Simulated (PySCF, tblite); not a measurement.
# C8H8O2: Lewis adducts, NMR shifts, part 4 of 4

tblite 0.8.0 and PySCF 2.14.0. Atoms count from 0.

## 21. NMR shifts (C₉H₁₁O₂−): GIAO PBE0/pcSseg-1

Job settings and geometry (Å):

```
{"job": {"kind": "nmr", "xc": "PBE0", "basis": "pcSseg-1", "pop": false}, "charge": -1, "multiplicity": 1}
C     -1.788095    -1.205549    -0.202893
C     -0.351159    -0.771798    -0.108607
C      0.662712    -1.713546    -0.332157
C      2.014798    -1.378655    -0.258457
C      2.367305    -0.065088     0.044322
C      1.367402     0.883149     0.265521
C      0.006621     0.562906     0.192703
C     -1.081713     1.659760     0.425173
O     -2.004831     1.683365    -0.507539
O     -0.368223     2.954136     0.462057
H     -2.385944    -0.358903    -0.580672
H     -1.890877    -2.091020    -0.850512
H     -2.184094    -1.476815     0.791626
H      0.375805    -2.741792    -0.580122
H      2.782187    -2.136801    -0.443232
H      3.421359     0.225502     0.102815
H      1.621666     1.920994     0.489380
H     -0.790914     3.359613    -0.305873
C     -1.628313     1.493393     1.866515
H     -2.371368     2.290509     2.024465
H     -2.130864     0.520184     1.976328
H     -0.836455     1.576735     2.630285
```

Level: GIAO PBE0/pcSseg-1 NMR shielding, non-relativistic, gas phase.

The log of the run:

```text
coarse grid: 18768 points
cycle   1  E = -499.0643526052  dE =  1.641e+00  |g| = 1.125e+00  |ddm| = 4.505e+00
cycle   2  E = -494.6449611755  dE =  4.419e+00  |g| = 3.305e+00  |ddm| = 1.533e+01
cycle   3  E = -499.1055173466  dE = -4.461e+00  |g| = 9.294e-01  |ddm| = 1.524e+01
cycle   4  E = -499.3179807842  dE = -2.125e-01  |g| = 2.155e-01  |ddm| = 1.188e+00
cycle   5  E = -499.3226086792  dE = -4.628e-03  |g| = 1.806e-01  |ddm| = 5.802e-01
cycle   6  E = -499.3302810695  dE = -7.672e-03  |g| = 4.759e-02  |ddm| = 2.631e-01
cycle   7  E = -499.3307892556  dE = -5.082e-04  |g| = 2.033e-02  |ddm| = 7.770e-02
cycle   8  E = -499.3308756214  dE = -8.637e-05  |g| = 3.957e-03  |ddm| = 2.357e-02
cycle   9  E = -499.3308786824  dE = -3.061e-06  |g| = 1.009e-03  |ddm| = 5.108e-03
final grid: 182384 points
cycle  10  E = -499.4192888388  dE = -5.974e-05  |g| = 1.320e-02  |ddm| = 6.807e-02
cycle  11  E = -499.4192470940  dE =  4.174e-05  |g| = 1.991e-02  |ddm| = 3.850e-02
cycle  12  E = -499.4193243371  dE = -7.724e-05  |g| = 2.496e-03  |ddm| = 2.643e-02
cycle  13  E = -499.4193255829  dE = -1.246e-06  |g| = 4.513e-04  |ddm| = 3.365e-03
cycle  14  E = -499.4193256129  dE = -3.000e-08  |g| = 2.314e-04  |ddm| = 7.471e-04
cycle  15  E = -499.4193256241  dE = -1.129e-08  |g| = 3.570e-05  |ddm| = 2.948e-04
cycle  16  E = -499.4193256243  dE = -2.021e-10  |g| = 2.085e-05  |ddm| = 6.530e-05
converged SCF energy = -499.4193256243

GIAO shielding tensors (ppm)
atom      isotropic    diamagn.    paramagn.     s11        s22        s33       span
  0 C      163.582     247.248     -83.666    146.258    159.909    184.578     38.320
  1 C       39.549     257.310    -217.761    -58.975      5.773    171.850    230.824
  2 C       51.052     252.205    -201.153    -54.213     58.286    149.082    203.295
  3 C       60.255     254.742    -194.487    -47.673     60.688    167.751    215.424
  4 C       58.561     255.234    -196.673    -48.912     56.815    167.779    216.691
  5 C       51.405     249.204    -197.799    -49.736     33.246    170.703    220.439
  6 C       15.490     258.533    -243.042    -66.406    -47.941    160.818    227.223
  7 C       81.442     229.209    -147.767     52.688     78.949    112.688     60.000
  8 O      188.742     400.375    -211.632     96.262    167.638    302.328    206.066
  9 O      163.600     392.017    -228.416      5.966    192.765    292.070    286.104
 10 H       24.578      28.680      -4.102     15.826     24.486     33.422     17.596
 11 H       30.034      30.183      -0.149     25.030     29.543     35.529     10.499
 12 H       29.389      29.640      -0.251     24.978     28.654     34.535      9.557
 13 H       24.604      33.059      -8.456     21.021     23.956     28.834      7.812
 14 H       24.731      31.002      -6.271     21.451     25.764     26.978      5.527
 15 H       24.572      31.156      -6.583     21.141     25.556     27.020      5.880
 16 H       22.840      32.942     -10.103     17.842     20.997     29.680     11.838
 17 H       31.178      34.201      -3.023     26.919     28.649     37.967     11.048
 18 C      149.086     250.447    -101.361    129.158    138.877    179.225     50.067
 19 H       30.282      30.711      -0.430     27.142     29.214     34.489      7.347
 20 H       30.195      31.718      -1.523     25.533     31.694     33.358      7.825
 21 H       30.269      30.876      -0.607     26.750     28.818     35.239      8.490
```

Run time: 35 s. Hardware: 1 thread of Intel Xeon 6975P-C, shared host; peak memory 1.4 GiB.

No reference compound was run at this level, so shieldings alone are listed. Atoms listed in one row are averaged.

```
        atoms                         environment  σ (ppm)
           C6                carbon bonded to 3 C     15.5
           C1                carbon bonded to 3 C     39.5
           C2             carbon bonded to 2 C, H     51.1
           C5             carbon bonded to 2 C, H     51.4
           C4             carbon bonded to 2 C, H     58.6
           C3             carbon bonded to 2 C, H     60.3
           C7           carbon bonded to 2 C, 2 O     81.4
          C18             carbon bonded to C, 3 H    149.1
           C0             carbon bonded to C, 3 H    163.6
          H16  hydrogen on a carbon bonded to 2 C    22.84
          H15  hydrogen on a carbon bonded to 2 C    24.57
          H13  hydrogen on a carbon bonded to 2 C    24.60
          H14  hydrogen on a carbon bonded to 2 C    24.73
H10, H11, H12    hydrogen on a carbon bonded to C    28.00
H19, H20, H21    hydrogen on a carbon bonded to C    30.25
          H17   hydrogen on an oxygen bonded to C    31.18
           O9               oxygen bonded to C, H    163.6
           O8                  oxygen bonded to C    188.7
```

Ring of atoms C1, C2, C3, C4, C5, C6: NICS(0) -8.6, NICS(1) -11.2, NICS(1)zz -27.2 ppm (means of both faces).

## 22. Spectra of the species

Job settings and geometry (Å):

```
{"job": {"kind": "la", "atoms": [7], "partners": ["H-", "CH3-"], "geom": {"xc": "PBE0", "basis": "ma-def2-SVP", "d3": "d3bj", "grid": 1}, "level": {"xc": "wB97X", "basis": "ma-def2-SVP", "d3": "d3bj", "solvents": ["dichloromethane"]}, "spectra": true}, "charge": 0, "multiplicity": 1}
C     -1.869876    -1.111900    -0.365791
C     -0.444427    -0.707816    -0.134043
C      0.542209    -1.701626    -0.104569
C      1.886288    -1.404412     0.102192
C      2.287088    -0.082714     0.289170
C      1.330238     0.923371     0.267402
C     -0.026480     0.630226     0.058349
C     -1.005877     1.745236     0.045004
O     -2.195705     1.641416    -0.141040
O     -0.441406     2.946451     0.269217
H     -2.279551    -0.644819    -1.273087
H     -1.940814    -2.203568    -0.465686
H     -2.523379    -0.785629     0.455638
H      0.238953    -2.741624    -0.249245
H      2.623730    -2.210765     0.117464
H      3.338326     0.163379     0.451925
H      1.625090     1.962779     0.412837
H     -1.159732     3.594583     0.238513
```

The log of the run:

```text
nmr Cc1ccccc1C(=O)O +0: GIAO PBE0/pcSseg-1 NMR shielding, non-relativistic, gas phase
nmr Cc1ccccc1[C@@H]([O-])O -1: GIAO PBE0/pcSseg-1 NMR shielding, non-relativistic, gas phase
nmr Cc1ccccc1[C@](C)([O-])O -1: GIAO PBE0/pcSseg-1 NMR shielding, non-relativistic, gas phase
```

This step only lists the spectra that were run on the species above.

## 23. Outcome

The summary covers parts 1 to 4.

| quantity | value |
| --- | --- |
| strongest single infrared mode (GFN2-xTB) | 1750 cm⁻¹, 432 km/mol |
| zero-point energy (GFN2-xTB) | 87.0 kcal/mol |
| point group | Cs |
| rotational constants (main isotopes) | 2.23, 1.21, 0.79 GHz |
| binding enthalpy (−ΔH), H- (wB97X-D3(BJ)/ma-def2-SVP) | 159.2 kJ/mol |
| binding enthalpy (−ΔH), CH3- (wB97X-D3(BJ)/ma-def2-SVP) | 226.5 kJ/mol |
| shieldings of C (PBE0/pcSseg-1) | C7 14.4, C1 33.0, C3 45.2, C5 45.9, C2 46.9, C4 53.5, C6 55.6, C0 158.0 ppm and more |

**Reading.** All 48 modes are real, so the xTB geometry is a minimum. The strongest single mode, at 1750 cm⁻¹, moves mainly C7 and O8. Unscaled tight-binding wavenumbers are off by several per cent, some by more. Its intensities can rank the bands wrongly. Over 5 steps the energy fell by 0.045 eV; of the close pairs, C3–H14 changed most, 1.080 to 1.093 Å (PBE0/ma-def2-SVP). At wB97X-D3(BJ)/ma-def2-SVP the binding enthalpy (−ΔH) runs from 159.2 kJ/mol (H-) to 226.5 kJ/mol (CH3-). At PBE0/pcSseg-1: Shielding is most anisotropic at O8 (span 609 ppm, paramagnetic term -503 ppm). NICS(1)zz of -27 ppm above the planar ring from C1 marks a diatropic (aromatic) ring current.
